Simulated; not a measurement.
**Y: from a guess to a relaxed structure**

The task: take a trial cell of Y to zero force and stress.

Computed with an electronic-structure code (DFT PBE, scalar-relativistic, plane waves, PAW, unless a step's input says otherwise).

1 further run of the same task is left out (it didn't finish).

**1. The structure to begin with**

The structure is tetragonal, space group P4/mmm (No. 123). The conventional cell has a = 4.337 Å, b = 4.337 Å, c = 14.000 Å, α = 90.00°, β = 90.00°, γ = 90.00°. Around Y (site symmetry 4/mmm) lie 4 Y at 4.34 Å.

Coordinates:

```
CELL_PARAMETERS angstrom
4.33675 0.00000 0.00000
0.00000 4.33675 0.00000
0.00000 0.00000 14.00000
ATOMIC_POSITIONS crystal
Y 0.50000 0.50000 0.50000
```

The cell is invented: species swapped into a sheet modelled on a layer of Sb. Its size is a rough estimate.

It is a sheet, periodic along a and b, with vacuum along c; volumes and pressures of the box carry no meaning, and space groups named for it are those of the box.

**2. A first look at the guess**

The input, input.yaml:

```yaml
crystal:
  lattice:
    - [4.3367459, 0.0, 0.0]
    - [0.0, 4.3367459, 0.0]
    - [0.0, 0.0, 14.0]
  atoms:
    - { symbol: "Y", position: [0.5, 0.5, 0.5] }
  periodic: [true, true, false]
basis:
  ecutwfc: 420
kpoints:
  mp_grid: { grid: [4, 4, 1] }
hamiltonian:
  xc: pbe
scf:
  occupations: { method: gaussian, width: 0.1 }
  lower_state_search: "off"
output:
  forces: true
  stress: true
  eigenvalues: true
```

Run with:

```console
> dft run input.yaml --threads 1 --pin off --max-ram 2048MiB --backend cpu --events-out ev --progress --plain --runs-dir out
```

The program printed, shortened:

```text
Warning: crystal.periodic: the lattice vector that does not repeat stood 0.000° off the slab's normal, 14.000 Å along it as the deck builds it. The run solves the slab on a vector along the normal, 23.800 Å long, with every atom where it was (on the deck's vector they left 14.00 Å outside [...]
Warning: RAYON_NUM_THREADS=1 ignored (pool sized by the plan → 1); use --threads N
[...]
Pseudopotentials: kind: paw
Pseudopotential: Y, paw, valence charge 11, recommended cutoff 420 eV (normal), Y.paw
Functional definition: PBE
[...]
Crystal: 1 atoms, lattice volume = 447.615 Å³
Basis set: ecut = 420 eV, 8735 PW (Γ), exchange–correlation on 60×60×320 points (8 copies of the dense FFT grid, shifted against one another)
Bands: 10, of which v1, the nominal top of the filled ones, is band 6 counted from 1 (5 counted from 0)
Symmetry: 16 space group operations
Space group: P4/mmm (ITA 123), of the structure as read, at distance tolerance 7.6e-5 Å
k-points: 6 of 16
[...]
SCF iter   1: F=—  HF=-3845.665057 eV  |F-HF|=—  |Δ(HF+E_count)|=         —  Δρ=2.52e-3  dr2=5.10e-2  ethr=1.77e-3  ⟨swp⟩=6.8  Hψ=437  notcnv=0
[...]
SCF iter   8: F=-3845.659237 eV  HF=-3845.659237 eV  |F-HF|=2.95e-8  |Δ(HF+E_count)|=   9.50e-7  Δρ=1.45e-6  dr2=9.01e-9  ethr=9.09e-10  ⟨swp⟩=8.2  Hψ=324  notcnv=0
[...]
SCF converged after 8 iterations
Free energy (F): -3845.659237 eV
[...]
E sigma→0 (E₀):  -3845.643024 eV
Entropy (-TS):   -0.032427 eV (-32.427 meV/atom)
Fermi energy:    -2.966295 eV
[...]
--- Forces (eV/Å), atoms counted from 1 ---
  atom   1  Y      0.00000000     0.00000000     0.00000000
[...]
--- 2D stress c σ (N/m, compression-positive) ---
       -2.332004       0.000000       0.000000
        0.000000      -2.332004       0.000000
        0.000000       0.000000       0.000000
  P = ½ c Tr σ = -2.3320 N/m
--- Band table (eV; the first three rows and the last of 6) ---
  k-point 0: bands = ["-47.9451", "-28.0872", "-27.6878", "-27.6878", "-5.5484", "-3.1242", "-2.8425", "-2.5423", "-1.8676", "-1.8676"]
[...]
```

Run time: 1.9 s. Hardware: 1 thread of Arm Neoverse V2, shared host; peak memory 0.42 GiB.

From the probe: largest force 0.00 eV/Å, gap on this mesh none (metal). A cheap, loose relaxation comes first.

**3. A loose first relaxation**

input.yaml, as its differences from that of step 2:

```diff
@@ -21 +21,6 @@
   eigenvalues: true
+relax:
+  adjacent_minimum: "off"
+  f_tol: 0.04
+  max_steps: 70
+  cell: { stress_2d_tol: 0.16 }
```

Run with:

```console
> dft run input.yaml --threads 1 --pin off --max-ram 2048MiB --backend cpu --events-out ev --progress --plain --runs-dir out
```

The program printed:

```text
Warning: crystal.periodic: the lattice vector that does not repeat stood 0.000° off the slab's normal, 14.000 Å along it as the deck builds it. The run solves the slab on a vector along the normal, 23.800 Å long, with every atom where it was (on the deck's vector they left 14.00 Å outside them, and the widest stretch free of ions among them is 0.00 Å). A fractional position that the run reports is one of the run's cell, which starts as this one, and not of the deck's: it goes into a deck with that cell's vectors. The slab on that cell runs as it stands in a deck that lists each atom with its symbol and moment, types crystal.periodic and leaves out crystal.checkpoint, crystal.saddle_side, crystal.structure_sha256, crystal.space_group, crystal.setting, crystal.reduce_to_primitive, crystal.supercell, crystal.defects and each atom's wyckoff. Where those keys changed the vectors of the plane, lay the indices of each lattice_plane and lattice_line anew on these rows. Along the normal they count this vector already. An outside_sphere can name other atoms there (type this run's as sites). In the order of the run's atom list the slab is: crystal.lattice: [[4.3367459, 0.0, 0.0], [0.0, 4.3367459, 0.0], [0.0, 0.0, 23.8]]; position: [0.5, 0.5, 0.29411764705882354];
Warning: RAYON_NUM_THREADS=1 ignored (pool sized by the plan → 1); use --threads N
crystal.periodic: the lattice vector that does not repeat stood 0.000° off the slab's normal, 14.000 Å along it as the deck builds it. The run solves the slab on a vector along the normal, 23.800 Å long, with every atom where it was (on the deck's vector they left 14.00 Å outside them, and the widest stretch free of ions among them is 0.00 Å). A fractional position that the run reports is one of the run's cell, which starts as this one, and not of the deck's: it goes into a deck with that cell's vectors. The slab on that cell runs as it stands in a deck that lists each atom with its symbol and moment, types crystal.periodic and leaves out crystal.checkpoint, crystal.saddle_side, crystal.structure_sha256, crystal.space_group, crystal.setting, crystal.reduce_to_primitive, crystal.supercell, crystal.defects and each atom's wyckoff. Where those keys changed the vectors of the plane, lay the indices of each lattice_plane and lattice_line anew on these rows. Along the normal they count this vector already. An outside_sphere can name other atoms there (type this run's as sites). In the order of the run's atom list the slab is: crystal.lattice: [[4.3367459, 0.0, 0.0], [0.0, 4.3367459, 0.0], [0.0, 0.0, 23.8]]; position: [0.5, 0.5, 0.29411764705882354];
Engine: dft, aarch64-unknown-linux-gnu
Pseudopotentials: kind: paw
Pseudopotential: Y, paw, valence charge 11, recommended cutoff 420 eV (normal), Y.paw
Functional definition: PBE
  parameter kappa = 0.804
  parameter beta = 0.06672455060314922
  exchange = pbe_x(kappa = kappa, mu = beta*pi^2/3)
  correlation = pbe_c(beta = beta)
Crystal: 1 atoms, lattice volume = 447.615 Å³
Basis set: ecut = 420 eV, 8735 PW (Γ), exchange–correlation on 60×60×320 points (8 copies of the dense FFT grid, shifted against one another)
Bands: 10, of which v1, the nominal top of the filled ones, is band 6 counted from 1 (5 counted from 0)
Symmetry: 16 space group operations
Space group: P4/mmm (ITA 123), of the structure as read, at distance tolerance 7.6e-5 Å
k-points: 6 of 16
Non-local potential: Y, projectors of the file, l = 0: 3, l = 1: 2, l = 2: 2, l = 3: 1
PAW form: soft (Blöchl's): semilocal exchange-correlation on the pseudo side does not see the compensation charge
PAW one-centre angular grid: Y, 590 points (default); XC on 64 Gauss nodes
Initial density: superposition of atomic densities (neutral atoms: chi_scale 0, normalization atom), corrected by the library's trained network
Initial wavefunctions: pseudopotential atomic-orbital guess
Functional: x = pbe(κ = 0.804, μ = 0.2195149727645171), c = pbe(β = 0.06672455060314922)
SCF iter   1: F=—  HF=-3845.665057 eV  |F-HF|=—  |Δ(HF+E_count)|=         —  Δρ=2.52e-3  dr2=5.10e-2  ethr=1.77e-3  ⟨swp⟩=6.8  Hψ=437  notcnv=0
preconditioner: auto → LDOS  [metal: Δε(μ)=0.031 eV  Ē_g=1.571 eV  σ=0.100 eV  W_gap=0.17  n_scr=14 (ndim 8)  ℏωp=3.0 eV  f_vac=0.736  D(μ)=5.87/eV (n_scr^D=22)  β→1.0]
SCF iter   2: F=—  HF=-3845.658257 eV  |F-HF|=—  |Δ(HF+E_count)|=   6.80e-3  Δρ=1.89e-3  dr2=1.39e-2  ethr=4.64e-4  ⟨swp⟩=3.0  Hψ=161  notcnv=0
SCF iter   3: F=—  HF=-3845.658755 eV  |F-HF|=—  |Δ(HF+E_count)|=   4.98e-4  Δρ=3.72e-4  dr2=2.20e-3  ethr=1.26e-4  ⟨swp⟩=2.8  Hψ=104  notcnv=0
SCF iter   4: F=—  HF=-3845.659086 eV  |F-HF|=—  |Δ(HF+E_count)|=   3.31e-4  Δρ=1.33e-4  dr2=1.34e-4  ethr=2.00e-5  ⟨swp⟩=1.5  Hψ=64  notcnv=0
SCF iter   5: F=—  HF=-3845.659237 eV  |F-HF|=—  |Δ(HF+E_count)|=   1.51e-4  Δρ=5.96e-5  dr2=2.39e-5  ethr=1.21e-6  ⟨swp⟩=2.5  Hψ=92  notcnv=0
SCF iter   6: F=—  HF=-3845.659233 eV  |F-HF|=—  |Δ(HF+E_count)|=   4.77e-6  Δρ=2.13e-5  dr2=1.95e-6  ethr=2.17e-7  ⟨swp⟩=2.3  Hψ=83  notcnv=0
SCF iter   7: F=—  HF=-3845.659236 eV  |F-HF|=—  |Δ(HF+E_count)|=   3.77e-6  Δρ=7.53e-6  dr2=1.72e-7  ethr=1.78e-8  ⟨swp⟩=3.0  Hψ=107  notcnv=0
SCF iter   8: F=-3845.659237 eV  HF=-3845.659237 eV  |F-HF|=2.95e-8  |Δ(HF+E_count)|=   9.50e-7  Δρ=1.45e-6  dr2=9.01e-9  ethr=9.09e-10  ⟨swp⟩=8.2  Hψ=324  notcnv=0
SCF 1 converged in 8 iterations: F = -3845.659237 eV  dr2 = 9.01e-9
relax step   1: F+E_penalty+E_count = -3845.65923726 eV  Δ(F+E_penalty+E_count) = +0.000e0 eV  max|allowed force component| = 0.000e0 eV/Å  Δτ_max = 0.0000 Å  P = -2.332 N/m  Ω = 447.615 Å³  fix = [c, alpha, beta]  reactions: c +0.000 N/m  (8 SCF iters, dr2 threshold 1.00e-7 eV, accepted)
Crystal: 1 atoms, lattice volume = 421.635 Å³
Basis set: ecut = 420 eV, 8115 PW (Γ), exchange–correlation on 60×60×320 points (8 copies of the dense FFT grid, shifted against one another)
Initial density: handed on by an earlier stage of this run
Initial wavefunctions: those handed on with the density
iter 1 solved again at ethr=8.29e-5 eV; its pass at ethr=3.10e-3 eV (dr2=9.12e-3 eV) is discarded
SCF iter   1: F=—  HF=-3845.822833 eV  |F-HF|=—  |Δ(HF+E_count)|=         —  Δρ=8.23e-4  dr2=1.01e-2  ethr=8.29e-5  ⟨swp⟩=2.7  Hψ=518  notcnv=0
preconditioner: auto → LDOS  [insulator: Δε(μ)=0.107 eV  Ē_g=1.649 eV  σ=0.100 eV  W_gap=0.54  n_scr=10 (ndim 8)  ℏωp=3.1 eV  f_vac=0.738  D(μ)=4.98/eV (n_scr^D=10)  ε∞_Penn≈4.6  β→1.0]
SCF iter   2: F=—  HF=-3845.819681 eV  |F-HF|=—  |Δ(HF+E_count)|=   3.15e-3  Δρ=5.55e-4  dr2=1.00e-3  ethr=8.29e-5  ⟨swp⟩=2.0  Hψ=69  notcnv=0
SCF iter   3: F=—  HF=-3845.820531 eV  |F-HF|=—  |Δ(HF+E_count)|=   8.50e-4  Δρ=1.66e-4  dr2=3.55e-4  ethr=9.12e-6  ⟨swp⟩=2.3  Hψ=89  notcnv=0
SCF iter   4: F=—  HF=-3845.820643 eV  |F-HF|=—  |Δ(HF+E_count)|=   1.12e-4  Δρ=6.27e-5  dr2=4.54e-5  ethr=3.23e-6  ⟨swp⟩=1.2  Hψ=61  notcnv=0
SCF iter   5: F=—  HF=-3845.820635 eV  |F-HF|=—  |Δ(HF+E_count)|=   8.10e-6  Δρ=1.31e-5  dr2=1.82e-6  ethr=4.13e-7  ⟨swp⟩=1.7  Hψ=73  notcnv=0
SCF iter   6: F=-3845.820639 eV  HF=-3845.820639 eV  |F-HF|=9.48e-8  |Δ(HF+E_count)|=   3.66e-6  Δρ=2.68e-6  dr2=6.69e-8  ethr=9.09e-10  ⟨swp⟩=6.0  Hψ=352  notcnv=0
SCF 2 converged in 6 iterations: F = -3845.820639 eV  dr2 = 6.69e-8
relax step   2: F+E_penalty+E_count = -3845.82063878 eV  Δ(F+E_penalty+E_count) = -1.614e-1 eV  max|allowed force component| = 0.000e0 eV/Å  Δτ_max = 0.0000 Å  P = -2.394 N/m  Ω = 421.635 Å³  energy of the carried Pulay correction = +3.264e-5 eV  fix = [c, alpha, beta]  reactions: c +0.000 N/m  (6 SCF iters, dr2 threshold 1.00e-7 eV, accepted)
Crystal: 1 atoms, lattice volume = 380.342 Å³
Basis set: ecut = 420 eV, 7447 PW (Γ), exchange–correlation on 60×60×320 points (8 copies of the dense FFT grid, shifted against one another)
iter 1 solved again at ethr=2.26e-4 eV; its pass at ethr=3.10e-3 eV (dr2=2.49e-2 eV) is discarded
SCF iter   1: F=—  HF=-3846.084211 eV  |F-HF|=—  |Δ(HF+E_count)|=         —  Δρ=1.34e-3  dr2=2.58e-2  ethr=2.26e-4  ⟨swp⟩=2.0  Hψ=537  notcnv=0
preconditioner: auto → LDOS  [insulator: Δε(μ)=0.158 eV  Ē_g=1.822 eV  σ=0.100 eV  W_gap=0.69  n_scr=10 (ndim 8)  ℏωp=3.3 eV  f_vac=0.737  D(μ)=4.47/eV (n_scr^D=10)  ε∞_Penn≈4.3  β→1.0]
SCF iter   2: F=—  HF=-3846.077465 eV  |F-HF|=—  |Δ(HF+E_count)|=   6.75e-3  Δρ=7.35e-4  dr2=1.93e-3  ethr=2.26e-4  ⟨swp⟩=1.7  Hψ=66  notcnv=0
SCF iter   3: F=—  HF=-3846.078579 eV  |F-HF|=—  |Δ(HF+E_count)|=   1.11e-3  Δρ=2.03e-4  dr2=5.69e-4  ethr=1.76e-5  ⟨swp⟩=2.5  Hψ=89  notcnv=0
SCF iter   4: F=—  HF=-3846.078620 eV  |F-HF|=—  |Δ(HF+E_count)|=   4.04e-5  Δρ=6.12e-5  dr2=2.36e-5  ethr=5.17e-6  ⟨swp⟩=1.7  Hψ=70  notcnv=0
SCF iter   5: F=—  HF=-3846.078617 eV  |F-HF|=—  |Δ(HF+E_count)|=   2.92e-6  Δρ=1.63e-5  dr2=2.17e-6  ethr=2.15e-7  ⟨swp⟩=3.0  Hψ=107  notcnv=0
SCF iter   6: F=—  HF=-3846.078618 eV  |F-HF|=—  |Δ(HF+E_count)|=   1.11e-6  Δρ=7.16e-6  dr2=1.59e-7  ethr=1.97e-8  ⟨swp⟩=2.2  Hψ=73  notcnv=0
SCF iter   7: F=-3846.078618 eV  HF=-3846.078618 eV  |F-HF|=1.31e-8  |Δ(HF+E_count)|=   2.27e-7  Δρ=1.30e-6  dr2=4.22e-9  ethr=9.09e-10  ⟨swp⟩=7.3  Hψ=304  notcnv=0
SCF 3 converged in 7 iterations: F = -3846.078618 eV  dr2 = 4.22e-9
relax step   3: F+E_penalty+E_count = -3846.07861797 eV  Δ(F+E_penalty+E_count) = -2.580e-1 eV  max|allowed force component| = 0.000e0 eV/Å  Δτ_max = 0.0000 Å  P = -2.350 N/m  Ω = 380.342 Å³  energy of the carried Pulay correction = +8.875e-5 eV  fix = [c, alpha, beta]  reactions: c +0.000 N/m  (7 SCF iters, dr2 threshold 1.00e-7 eV, accepted)
[... 13 lines left out ...]
relax step   4: F+E_penalty+E_count = -3846.34050283 eV  Δ(F+E_penalty+E_count) = -2.619e-1 eV  max|allowed force component| = 0.000e0 eV/Å  Δτ_max = 0.0000 Å  P = -2.961 N/m  Ω = 341.176 Å³  energy of the carried Pulay correction = +1.474e-4 eV  fix = [c, alpha, beta]  reactions: c +0.000 N/m  (8 SCF iters, dr2 threshold 1.00e-7 eV, accepted)
[... 12 lines left out ...]
relax step   5: F+E_penalty+E_count = -3846.63412734 eV  Δ(F+E_penalty+E_count) = -2.936e-1 eV  max|allowed force component| = 0.000e0 eV/Å  Δτ_max = 0.0000 Å  P = -2.821 N/m  Ω = 304.138 Å³  energy of the carried Pulay correction = +2.086e-4 eV  fix = [c, alpha, beta]  reactions: c +0.000 N/m  (7 SCF iters, dr2 threshold 1.00e-7 eV, accepted)
[... 16 lines left out ...]
relax step   6: F+E_penalty+E_count = -3846.85572775 eV  Δ(F+E_penalty+E_count) = -2.216e-1 eV  max|allowed force component| = 0.000e0 eV/Å  Δτ_max = 0.0000 Å  P = -1.742 N/m  Ω = 268.361 Å³  energy of the carried Pulay correction = +2.736e-4 eV  fix = [c, alpha, beta]  reactions: c +0.000 N/m  (9 SCF iters, dr2 threshold 1.00e-7 eV, accepted)
[... 17 lines left out ...]
relax step   7: F+E_penalty+E_count = -3846.92099069 eV  Δ(F+E_penalty+E_count) = -6.526e-2 eV  max|allowed force component| = 0.000e0 eV/Å  Δτ_max = 0.0000 Å  P = +0.483 N/m  Ω = 235.632 Å³  energy of the carried Pulay correction = +3.388e-4 eV  fix = [c, alpha, beta]  reactions: c +0.000 N/m  (10 SCF iters, dr2 threshold 1.00e-7 eV, accepted)
[... 13 lines left out ...]
relax step   8: F+E_penalty+E_count = -3846.92426249 eV  Δ(F+E_penalty+E_count) = -3.272e-3 eV  max|allowed force component| = 0.000e0 eV/Å  Δτ_max = 0.0000 Å  P = -0.081 N/m  Ω = 242.048 Å³  energy of the carried Pulay correction = +3.256e-4 eV  fix = [c, alpha, beta]  reactions: c +0.000 N/m  (7 SCF iters, dr2 threshold 1.00e-7 eV, accepted)
Basis set: ecut = 420 eV, 4767 PW (Γ), exchange–correlation on 48×48×320 points (8 copies of the dense FFT grid, shifted against one another)
Initial wavefunctions: pseudopotential atomic-orbital guess (no wavefunctions were taken with the density)
iter 1 solved again at ethr=6.24e-8 eV; its pass at ethr=3.10e-3 eV (dr2=6.87e-6 eV) is discarded
SCF iter   1: F=—  HF=-3846.924075 eV  |F-HF|=—  |Δ(HF+E_count)|=         —  Δρ=2.71e-5  dr2=1.91e-7  ethr=6.24e-8  ⟨swp⟩=6.0  Hψ=799  notcnv=0
preconditioner: auto → LDOS  [insulator: Δε(μ)=0.132 eV  Ē_g=2.917 eV  σ=0.100 eV  W_gap=0.53  n_scr=12 (ndim 8)  ℏωp=4.1 eV  f_vac=0.745  D(μ)=5.66/eV (n_scr^D=34)  ε∞_Penn≈3.0  β→1.0]
SCF iter   2: F=—  HF=-3846.924092 eV  |F-HF|=—  |Δ(HF+E_count)|=   1.65e-5  Δρ=2.05e-6  dr2=8.88e-9  ethr=1.74e-9  ⟨swp⟩=2.5  Hψ=100  notcnv=0
SCF iter   3: F=—  HF=-3846.924092 eV  |F-HF|=—  |Δ(HF+E_count)|=   2.39e-8  Δρ=6.28e-7  dr2=6.75e-10  ethr=8.07e-11  ⟨swp⟩=3.8  Hψ=123  notcnv=0
SCF iter   4: F=—  HF=-3846.924092 eV  |F-HF|=—  |Δ(HF+E_count)|=   2.18e-8  Δρ=2.89e-7  dr2=2.08e-10  ethr=1.00e-12  ⟨swp⟩=10.3  Hψ=334  notcnv=0
SCF iter   5: F=-3846.924092 eV  HF=-3846.924092 eV  |F-HF|=1.92e-10  |Δ(HF+E_count)|=   7.51e-9  Δρ=7.40e-8  dr2=1.14e-11  ethr=1.00e-12  ⟨swp⟩=6.2  Hψ=227  notcnv=0
SCF 9 converged in 5 iterations: F = -3846.924092 eV  dr2 = 1.14e-11
relax step   9: F+E_penalty+E_count = -3846.92409164 eV  Δ(F+E_penalty+E_count) = +1.709e-4 eV  max|allowed force component| = 0.000e0 eV/Å  Δτ_max = 0.0000 Å  P = -0.082 N/m  Ω = 242.048 Å³  fix = [c, alpha, beta]  reactions: c +0.000 N/m  stress off target by 8.15e-2 N/m on what of the cell is left free  SCF on the basis re-selected at this cell (its energy is not comparable with the rows above)  (5 SCF iters)
basis re-selected at this cell: Δ(F+E_penalty+E_count) = +1.709e-4 eV, ΔP = -0.001 N/m vs the last step (what re-selecting the basis moved, of the pressure what is left beyond the Pulay correction that the steps carried, after the strain that the cell walked since its last selection, with what the two solves' SCF thresholds leave and, on support functions, any second-order correction that the steps lacked; it is no measure of the basis error at this ecutwfc). The dense FFT grid was sized anew with the basis: this SCF ran on 24×24×160 points, the steps before it on 30×30×160, so part of this shift can come from that change (see relax.cell in the input reference). This SCF's stress stands 8.15e-2 N/m from its target on what of the cell is left free (relax.cell.stress_2d_tol is 1.60e-1 N/m) and its largest allowed force component is 0.00e0 eV/Å (relax.f_tol is 4.00e-2 eV/Å): within both
SCF converged after 5 iterations
Free energy (F): -3846.924092 eV
Harris-Foulkes:  -3846.924092 eV  (|F-HF|=1.92e-10)
Internal energy: -3846.895781 eV  (E = F + TS)
E sigma→0 (E₀):  -3846.909937 eV
Entropy (-TS):   -0.028310 eV (-28.310 meV/atom)
Fermi energy:    -3.373532 eV
--- Per-component energies (eV) ---
  E_band       = -265.731911
  E_kinetic    = 304.364677
  E_local      = -6312.997457  (includes V_loc(G=0)·N_el)
  E_nonlocal   = 50.783415
  E_hartree    = 2971.292882
  E_xc         = -171.809148
  E_vxc        = -197.036452  (∫ρ·V_xc dr)
  E_paw        = -2825.494868  (= ΣΔE_a)
  E_vpaw       = -53.432020  (= ΣTr[D̂ρ^β])
  E_aug_tail   = 0.000003  (compensation charges beyond the density's cutoff)
  E_ewald      = 2136.964715
  E_smearing   = -0.028310  (= −TS)
  E_closure    = -0.000000  (closes the sum)
  Σ components = -3846.924092   (vs F -3846.924092, Δ=0.00e0)
--- Forces (eV/Å), atoms counted from 1 ---
  atom   1  Y      0.00000000     0.00000000     0.00000000
  max |Σ_I F_I| component: 3.94e-30 eV/Å
--- 2D stress c σ (N/m, compression-positive) ---
       -0.081536      -0.000000       0.000000
       -0.000000      -0.081536       0.000000
        0.000000       0.000000       0.000000
  P = ½ c Tr σ = -0.0815 N/m
--- Band table (eV; the first three rows and the last of 6) ---
  k-point 0: bands = ["-46.6555", "-26.8296", "-26.1454", "-26.1454", "-6.7519", "-3.9090", "-3.2556", "-3.2247", "-0.2009", "-0.0350"]
  k-point 1: bands = ["-46.6134", "-26.7812", "-26.5712", "-26.1081", "-5.5637", "-3.4017", "-3.1255", "-2.3243", "-0.4709", "0.5890"]
  k-point 2: bands = ["-46.5707", "-26.9689", "-26.7320", "-26.0704", "-4.0746", "-3.9269", "-2.2032", "-1.8016", "-0.4322", "0.5029"]
  k-point 5: bands = ["-46.4887", "-26.8522", "-26.8522", "-26.6422", "-4.9567", "-2.6620", "-2.6620", "-0.5830", "1.7559", "1.7559"]
--- Relaxed structure (8 steps of the walk, 8 accepted, 1 SCFs on fresh bases) ---
  F+E_penalty+E_count = -3846.92409164 eV   max|allowed force component| = 0.000e0 eV/Å   (the final SCF, on the basis selected at the relaxed cell)
  cell:  # Å, volume = 242.0479 Å³
    - [3.1890565634253765, 3.9307189538871674e-33, 0.0]
    - [3.9307189538871674e-33, 3.1890565634253765, 0.0]
    - [0.0, 0.0, 23.8]
  atoms:
    - { symbol: Y, position: [0.5, 0.5, 0.2941176470588235] }
```

Run time: 19 s. Hardware: 1 thread of Arm Neoverse V2, shared host; peak memory 0.44 GiB.

Step by step:

| step | energy from step 1 (eV/cell) | largest force component (eV/Å) | area (Å²) |
| --- | --- | --- | --- |
| 1 | 0.0000 | 0.0000 | 18.807 |
| 2 | -0.1614 | 0.0000 | 17.716 |
| 3 | -0.4194 | 0.0000 | 15.981 |
| 4 | -0.6813 | 0.0000 | 14.335 |
| 5 | -0.9749 | 0.0000 | 12.779 |
| 6 | -1.1965 | 0.0000 | 11.276 |
| 7 | -1.2618 | 0.0000 | 9.901 |
| 8 | -1.2650 | 0.0000 | 10.170 |
| 9 | -1.2649 | 0.0000 | 10.170 |

Step 1 is the start. The plane-wave basis is chosen anew at step 9, where the geometry repeats and the energy can jump. The program itself set the box along c to 23.8 Å, to cut off the images.

```csv
,before,after
a (Å),4.337,3.189
b (Å),4.337,3.189
γ (°),90.0,90.0
area (Å²/atom),18.81,10.17
thickness between outermost nuclei (Å),0.00,0.00
shortest distance (Å),4.337,3.189
layer group,p4/mmm (No. 61),p4/mmm (No. 61)
```

(Continued in part 2 of 2.)
